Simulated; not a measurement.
Debugging a geometry optimisation of C3H8BNO, SMILES COCBC=N (the Python package of the program (0.2.0)).

The script, `opt_c3h8bno.py`:
```python
"""Geometry optimisation of C3H8BNO."""

import itertools

import dft as az
from ase.data import atomic_numbers, covalent_radii
import numpy as np
import pandas as pd

BASIS_SET = "6-31G*"
XC = "PBE0"
VDW = "d4"


def main() -> None:
    mol = (
        az.Crystal.molecule()
        .atom("C", [0.0857, -2.3277, 0.419])
        .atom("O", [-0.4491, -1.0463, -0.0609])
        .atom("C", [0.6073, -0.2557, -0.5132])
        .atom("B", [0.1652, 1.1605, -1.0039])
        .atom("C", [-0.6207, 2.1381, -0.0412])
        .atom("N", [-0.7893, 1.8571, 1.2098])
        .atom("H", [0.5811, -2.8434, -0.3978])
        .atom("H", [-0.7869, -2.8773, 0.7356])
        .atom("H", [0.7171, -2.1311, 1.3231])
        .atom("H", [1.3648, -0.0674, 0.35])
        .atom("H", [1.1514, -0.7435, -1.3328])
        .atom("H", [0.2685, 1.4735, -2.1111])
        .atom("D", [-1.0244, 3.1262, -0.4185])
        .atom("H", [-1.2837, 2.5079, 1.8709])
    )

    model = (
        mol.calculation()
        .basis(gaussian=BASIS_SET)
        .functional(XC, dispersion=VDW)
    )
    symbols = [site.symbol for site in mol.cartesian_sites]
    start = np.array([site.position_ang for site in mol.cartesian_sites], dtype=float)
    def progress(event):
        if event["event"] == "relax_step":
            row = event["data"]
            print(f"step {row['step']:3d}  E = {row['lagrangian_ev']:.6f} eV  largest force component {row['allowed_force_max_ev_ang']:.4f} eV/A")


    r = model.relax(force_tolerance=0.02, max_steps=30).session().plan().execute(on_event=progress).report
    end = np.array(r["positions_ang"])

    print("reference energy %16.6f eV" % r["reference_energy_ev"])
    print("total energy     %16.6f eV" % r["free_energy_ev"])
    print("occupied orbitals outside the frozen core (up, down):", r["n_occupied"], " frozen:", r["n_frozen"], " virtual:", r["n_virtual"])

    # pairs closer than 1.2 times the sum of covalent radii, before or after
    radius = [covalent_radii[atomic_numbers[s]] for s in symbols]
    span = lambda where, i, j: np.linalg.norm(where[i] - where[j])
    bonded = [(i, j) for i, j in itertools.combinations(range(len(symbols)), 2) if min(span(start, i, j), span(end, i, j)) < 1.2 * (radius[i] + radius[j])]
    print("pair        before    after (A)")
    for i, j in bonded:
        print(f"{symbols[i]}{i}-{symbols[j]}{j}".ljust(10), f"{span(start, i, j):8.4f} {span(end, i, j):8.4f}")

    charges = r["charge_distribution"]
    table = pd.DataFrame({"atom": symbols, "mulliken": charges["mulliken_charges_e"], "lowdin": charges["lowdin_charges_e"]})
    print(table.round(3).to_string())
    print("dipole (e A):", np.round(charges["dipole_moment_e_ang"], 4) + 0.0)
    with open("c3h8bno_opt.xyz", "w") as handle:
        handle.write(f"{len(symbols)}\nrelaxed C3H8BNO\n")
        handle.writelines(f"{s:2s} {x:11.6f} {y:11.6f} {z:11.6f}\n" for s, (x, y, z) in zip(symbols, end))


if __name__ == "__main__":
    main()
```

```console
$ python opt_c3h8bno.py
Traceback (most recent call last):
  File "opt_c3h8bno.py", line 72, in <module>
    main()
    ~~~~^^
  File "opt_c3h8bno.py", line 30, in main
    .atom("D", [-1.0244, 3.1262, -0.4185])
     ~~~~^^^^^^^^^^^^^^^^^^^^^^^^^^^^^^^^^
  ...
dft.errors.InputError: .atom('D', …): `D` is not an element symbol (H … Og, case-exact)
$ echo $?
1
```
(Library frames cut from the traceback.)

Why does it end like this?

The fault: the element symbol isn't valid. The cap on steps that the faulty run carried goes too. The correction:

```diff
--- before
+++ after
@@ -29,3 +29,3 @@
         .atom("H", [0.2685, 1.4735, -2.1111])
-        .atom("D", [-1.0244, 3.1262, -0.4185])
+        .atom("H", [-1.0244, 3.1262, -0.4185])
         .atom("H", [-1.2837, 2.5079, 1.8709])
@@ -46,3 +46,3 @@
 
-    r = model.relax(force_tolerance=0.02, max_steps=30).session().plan().execute(on_event=progress).report
+    r = model.relax(force_tolerance=0.02).session().plan().execute(on_event=progress).report
     end = np.array(r["positions_ang"])
```

The mended script runs so:

```console
$ python opt_c3h8bno.py
step   1  E = -7443.568301 eV  largest force component 2.2500 eV/A
step   2  E = -7443.846462 eV  largest force component 1.3116 eV/A
step   3  E = -7443.974637 eV  largest force component 0.6550 eV/A
step   4  E = -7444.005682 eV  largest force component 1.2504 eV/A
step   5  E = -7444.063419 eV  largest force component 0.3445 eV/A
step   6  E = -7444.088271 eV  largest force component 0.4638 eV/A
step   7  E = -7444.111241 eV  largest force component 0.4672 eV/A
step   8  E = -7444.133689 eV  largest force component 0.1093 eV/A
step   9  E = -7444.142110 eV  largest force component 0.1474 eV/A
step  10  E = -7444.146171 eV  largest force component 0.1165 eV/A
step  11  E = -7444.149190 eV  largest force component 0.0847 eV/A
step  12  E = -7444.150903 eV  largest force component 0.1232 eV/A
step  13  E = -7444.152663 eV  largest force component 0.1171 eV/A
step  14  E = -7444.153077 eV  largest force component 0.0980 eV/A
step  15  E = -7444.154206 eV  largest force component 0.0461 eV/A
step  16  E = -7444.154935 eV  largest force component 0.0308 eV/A
step  17  E = -7444.155154 eV  largest force component 0.0548 eV/A
step  18  E = -7444.155319 eV  largest force component 0.0387 eV/A
step  19  E = -7444.155357 eV  largest force component 0.0189 eV/A
reference energy     -7443.945901 eV
total energy         -7444.155377 eV
occupied orbitals outside the frozen core (up, down): [23, 23]  frozen: 0  virtual: [83, 83]
pair        before    after (A)
C0-O1        1.4691   1.3998
C0-H6        1.0856   1.1031
C0-H7        1.0788   1.0931
C0-H8        1.1201   1.1024
O1-C2        1.3948   1.4012
C2-B3        1.5626   1.5582
C2-H9        1.1638   1.1138
C2-H10       1.0981   1.1083
B3-C4        1.5812   1.5650
B3-H11       1.1552   1.2030
C4-N5        1.2932   1.2793
C4-H12       1.1321   1.1044
N5-H13       1.0512   1.0256
   atom  mulliken  lowdin
0     C    -0.262  -0.232
1     O    -0.454  -0.122
2     C    -0.206  -0.175
3     B     0.279  -0.122
4     C    -0.079  -0.122
5     N    -0.543  -0.190
6     H     0.147   0.097
7     H     0.184   0.116
8     H     0.153   0.100
9     H     0.169   0.152
10    H     0.161   0.136
11    H    -0.005   0.033
12    H     0.148   0.118
13    H     0.308   0.212
dipole (e A): [-0.0232 -0.0413 -0.2858]
```

`c3h8bno_opt.xyz`, as written:
```text
14
relaxed C3H8BNO
C     0.043516   -2.279855    0.462686
O    -0.343102   -0.963750    0.183597
C     0.621585   -0.273931   -0.562731
B     0.303340    1.233232   -0.797605
C    -0.806306    2.025751   -0.029688
N    -0.685504    2.103237    1.241509
H     0.206755   -2.864044   -0.458616
H    -0.762833   -2.743177    1.037190
H     0.970628   -2.314769    1.058138
H     1.611331   -0.279070   -0.051839
H     0.820300   -0.776938   -1.530138
H     1.003860    1.824775   -1.576412
H    -1.596936    2.557694   -0.587874
H    -1.399633    2.721746    1.640782
```

Reading the output:
- Total energies depend on the basis set; only differences at equal settings carry meaning.
- The end point is the stationary point reached from this start; no frequency run checks that it is a minimum, and the basis set is modest.
- The Löwdin charges here are taken after orthogonalising the functions within each atom; they differ from plain Löwdin charges, and their signs can be unphysical.
- Total less reference energy is the dispersion correction.
- The whole script took 2.2 min on 1 thread of Arm Neoverse V1 (shared host), peak memory 0.35 GiB.
